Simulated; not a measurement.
# Ca2SnN: one candidate of a structure search, part 3 of 3

The task: take a trial cell of Ca2SnN to zero force and stress.

DFT PBE, scalar-relativistic, plane waves, PAW.

## Step 5: The same system, input altered

File input.yaml:

```yaml
crystal:
  lattice:
    - [5.9443573028, 0.0, 0.0]
    - [-2.9721786514, 5.1479644333, 0.0]
    - [0.0, 0.0, 4.227675001]
  atoms:
    - { symbol: Ca, position: [0.3333333333, 0.6666666667, 0.0] }
    - { symbol: Ca, position: [0.6666666667, 0.3333333333, 0.0] }
    - { symbol: Sn, position: [0.0, 0.0, 0.0] }
    - { symbol: "N", position: [0.0, 0.0, 0.5] }
basis:
  ecutwfc: "50 eV"
kpoints:
  mp_grid: { grid: [12, 12, 12] }
hamiltonian:
  xc: pbe
scf:
  occupations: { method: gaussian, width: 0.1 }
  max_iter: 80
output:
  forces: true
  eigenvalues: true
  stress: true
```

The run is started by

```
$ dft run input.yaml --threads 1 --pin off --max-ram 2560MiB --backend cpu --events-out ev --progress --plain --runs-dir out
```

Output:

```text
Warning: basis.ecutwfc = 50 eV is below the records' recommended 420 eV, and the density's cutoff is lower with it unless basis.ecutrho_ratio is high enough to keep the records' density cutoff: compare with a run at a higher cutoff
Warning: RAYON_NUM_THREADS=1 ignored (pool sized by the plan → 1); use --threads N
Engine: dft, x86_64-unknown-linux-gnu
Pseudopotentials: kind: paw
Pseudopotential: Ca, paw, valence charge 10, recommended cutoff 420 eV (normal), Ca.paw
Pseudopotential: Sn, paw, valence charge 14, recommended cutoff 420 eV (normal), Sn.paw
Pseudopotential: N, paw, valence charge 5, recommended cutoff 420 eV (normal), N.paw
Functional definition: PBE
  parameter kappa = 0.804
  parameter beta = 0.06672455060314922
  exchange = pbe_x(kappa = kappa, mu = beta*pi^2/3)
  correlation = pbe_c(beta = beta)
Crystal: 4 atoms, lattice volume = 129.373 Å³
Basis set: ecut = 50 eV, 107 PW (Γ), exchange–correlation on 30×30×20 points (8 copies of the dense FFT grid, shifted against one another)
Bands: 24, of which v1, the nominal top of the filled ones, is band 20 counted from 1 (19 counted from 0)
Symmetry: 24 space group operations
Space group: P6/mmm (ITA 191), of the structure as read, at distance tolerance 5.1e-5 Å
k-points: 133 of 1728
Non-local potential: Ca, projectors of the file, l = 0: 3, l = 1: 2, l = 2: 2
Non-local potential: Sn, projectors of the file, l = 0: 2, l = 1: 2, l = 2: 2, l = 3: 2
Non-local potential: N, projectors of the file, l = 0: 2, l = 1: 2, l = 2: 1
PAW form: soft (Blöchl's): semilocal exchange-correlation on the pseudo side does not see the compensation charge
PAW one-centre angular grid: Ca, 110 points (default); XC on 64 Gauss nodes
PAW one-centre angular grid: Sn, 590 points (default); XC on 64 Gauss nodes
PAW one-centre angular grid: N, 110 points (default); XC on 64 Gauss nodes
Initial density: superposition of atomic densities (neutral atoms: chi_scale 0, normalization atom), corrected by the library's trained network
Initial wavefunctions: pseudopotential atomic-orbital guess
Functional: x = pbe(κ = 0.804, μ = 0.2195149727645171), c = pbe(β = 0.06672455060314922)
SCF iter   1: F=—  HF=-9507.981216 eV  |F-HF|=—  |Δ(HF+E_count)|=         —  Δρ=7.77e-1  dr2=9.62e2  ethr=1.77e-3  ⟨swp⟩=7.8  Hψ=17334  notcnv=0
preconditioner: auto → LDOS  [metal: Δε(μ)=0.007 eV  Ē_g=9.884 eV  σ=0.100 eV  W_gap=0.04  n_scr=26 (ndim 8)  ℏωp=19.3 eV  f_vac=0.096  D(μ)=3.52/eV (n_scr^D=26)  β→1.0]
SCF iter   2: F=—  HF=-9157.600952 eV  |F-HF|=—  |Δ(HF+E_count)|=    3.50e2  Δρ=1.94e-1  dr2=5.94e1  ethr=1.77e-3  ⟨swp⟩=9.9  Hψ=27612  notcnv=0  defer=21
preconditioner: auto → Kerker (q_TF=auto, 2.234 Å⁻¹)  [metal: Δε(μ)=0.025 eV  Ē_g=7.023 eV  σ=0.100 eV  W_gap=0.14  n_scr=26 (ndim 8)  ℏωp=11.4 eV  f_vac=0.078  D(μ)=1.04/eV (n_scr^D=0)  β→0.5]
SCF iter   3: F=—  HF=-9104.531129 eV  |F-HF|=—  |Δ(HF+E_count)|=    5.31e1  Δρ=6.91e-2  dr2=9.86e0  ethr=1.77e-3  ⟨swp⟩=5.6  Hψ=9535  notcnv=0  defer=67
SCF iter   4: F=—  HF=-9098.561239 eV  |F-HF|=—  |Δ(HF+E_count)|=    5.97e0  Δρ=2.89e-2  dr2=1.32e0  ethr=1.77e-3  ⟨swp⟩=5.5  Hψ=9729  notcnv=0  defer=66
SCF iter   5: F=—  HF=-9097.575581 eV  |F-HF|=—  |Δ(HF+E_count)|=   9.86e-1  Δρ=6.71e-3  dr2=1.15e-1  ethr=1.77e-3  ⟨swp⟩=2.2  Hψ=7089  notcnv=0  defer=61
SCF iter   6: F=—  HF=-9097.525201 eV  |F-HF|=—  |Δ(HF+E_count)|=   5.04e-2  Δρ=1.89e-3  dr2=8.87e-3  ethr=2.96e-4  ⟨swp⟩=2.5  Hψ=5193  notcnv=0  defer=60
SCF iter   7: F=—  HF=-9097.524923 eV  |F-HF|=—  |Δ(HF+E_count)|=   2.78e-4  Δρ=1.22e-3  dr2=5.07e-3  ethr=2.27e-5  ⟨swp⟩=2.0  Hψ=5372  notcnv=0  defer=60
SCF iter   8: F=—  HF=-9097.522815 eV  |F-HF|=—  |Δ(HF+E_count)|=   2.11e-3  Δρ=3.11e-4  dr2=2.95e-4  ethr=1.30e-5  ⟨swp⟩=2.1  Hψ=5080  notcnv=0  defer=60
SCF iter   9: F=—  HF=-9097.522732 eV  |F-HF|=—  |Δ(HF+E_count)|=   8.29e-5  Δρ=5.70e-5  dr2=7.28e-6  ethr=7.56e-7  ⟨swp⟩=2.2  Hψ=5603  notcnv=0  defer=60
SCF iter  10: F=—  HF=-9097.231557 eV  |F-HF|=—  |Δ(HF+E_count)|=   2.91e-1  Δρ=2.16e-4  dr2=1.51e-4  ethr=1.87e-8  ⟨swp⟩=4.4  Hψ=7461  notcnv=0  defer=60
SCF iter  11: F=—  HF=-9097.231551 eV  |F-HF|=—  |Δ(HF+E_count)|=   6.07e-6  Δρ=1.94e-4  dr2=1.23e-4  ethr=1.87e-8  ⟨swp⟩=1.0  Hψ=3248  notcnv=0  defer=60
SCF iter  12: F=—  HF=-9097.231533 eV  |F-HF|=—  |Δ(HF+E_count)|=   1.80e-5  Δρ=1.16e-4  dr2=4.50e-5  ethr=1.87e-8  ⟨swp⟩=2.2  Hψ=5729  notcnv=0  defer=60
SCF iter  13: F=—  HF=-9097.231523 eV  |F-HF|=—  |Δ(HF+E_count)|=   1.02e-5  Δρ=3.00e-5  dr2=3.23e-6  ethr=1.87e-8  ⟨swp⟩=2.3  Hψ=5923  notcnv=0  defer=60
SCF iter  14: F=—  HF=-9097.231522 eV  |F-HF|=—  |Δ(HF+E_count)|=   7.73e-7  Δρ=6.36e-6  dr2=1.60e-7  ethr=8.27e-9  ⟨swp⟩=2.3  Hψ=4149  notcnv=0  defer=60
SCF iter  15: F=-9097.231522 eV  HF=-9097.231522 eV  |F-HF|=6.91e-11  |Δ(HF+E_count)|=   4.00e-8  Δρ=7.62e-7  dr2=1.15e-9  ethr=2.56e-10  ⟨swp⟩=12.2  Hψ=16923  notcnv=0
the search or the solves at the SCF's close seem to have found levels that the self-consistency loop had missed (the run counts 2). By its estimate they hold under 1e-12 electrons; where the run keeps them, the occupations were computed again with them
Error: refused after 15 iterations: one_centre_occupation = 2.24e0 (threshold 2.00e0); read on the Sn atom at site 2 (counted from 0), in its partial waves of l = 1. The loop had accepted its state. The figure is how many electrons the atom's PAW partial-wave expansion lays in one spin orbital inside its sphere. Of a state that the partial waves describe, at an atom whose sphere does not reach far into another's, it is at most what a level can hold: about one, and more with the corrected tetrahedra; the threshold leaves room over one. Most likely the run has filled a ghost state, a level that the dataset's projectors bind and the atom lacks (a dataset that is sound under one functional can have one under another), or spheres, of atoms or of an atom and its images, overlap so deeply that the expansion counts electrons twice. The SCF's residuals do not see that, and the energy, the forces and the levels can be wrong by many eV: no result is given. To try: another dataset for the element (`hamiltonian.pseudopotentials`: `source: dft` if the run read another table, another `kind`, or another file under `paw`); where atoms stand so close that spheres overlap deeply, one of a smaller sphere or a norm-conserving one, and a check of the cell and the positions; where they do not, in a run that starts from atoms and not from what this one saved, a damped mixing, which may end on a state that leaves the ghost empty: `scf.mixing.preconditioner: none` with `scf.mixing.beta` at its default or smaller; at another step of the mixing, smaller or larger, or under a restart policy an SCF can converge to a state of higher free energy: the input reference at `scf.mixing.restart` says how to compare two converged runs, both of this deck on this dataset (the refused run is not one); this check reads filled levels alone, so hold a damped run's empty levels and gap against another dataset's. If no spheres overlap deeply and the dataset is of this program's library, report it, with the deck
```

Run time: 3.2 s. Hardware: 1 thread of AMD EPYC 7B13 (Zen 3), shared host; peak memory 0.34 GiB.

## Step 6: What went wrong

The SCF settled after 15 cycles, but the program rejected the state: the PAW expansion on Sn puts 2.24 electrons into one spin orbital, where Pauli's rule allows one and the program refuses over 2. Such a state lies outside what the potentials can describe, so there is no result.

In the input, basis.ecutwfc is 50 eV. The basis cutoff is far too low: the plane waves can't represent the orbitals near the cores. The potentials' recommended cutoff is 420 eV.

What to do: set basis.ecutwfc to 420.

## Step 7: Results

The summary covers parts 1 to 3. Changes of volume or cell count from the first structure of part 1.

```
                                                                       quantity                                                                       value
                                         symmetry at the end (tolerance 0.05 Å)                                                space group P6/mmm (No. 191)
                                                              conventional cell  a = 5.944 Å, b = 5.944 Å, c = 4.228 Å, α = 90.00°, β = 90.00°, γ = 120.00°
                                                                         volume                                                               32.34 Å³/atom
energy over the elements (uncorrected; H, N, O, F and Cl as molecules), grey Sn                                                               +0.74 eV/atom
                                                                gap on the mesh                                                                none (metal)
```

In words: The space group P6/mmm (No. 191) is kept, and the volume per atom shrinks by 32.7 % from the first guess. The formation energy is positive, so the separate elements lie lower. No finished test with a distortion of lower symmetry is shown, so the end may be a saddle point. The final runs have no spin polarisation, so a magnetic state may lie lower.
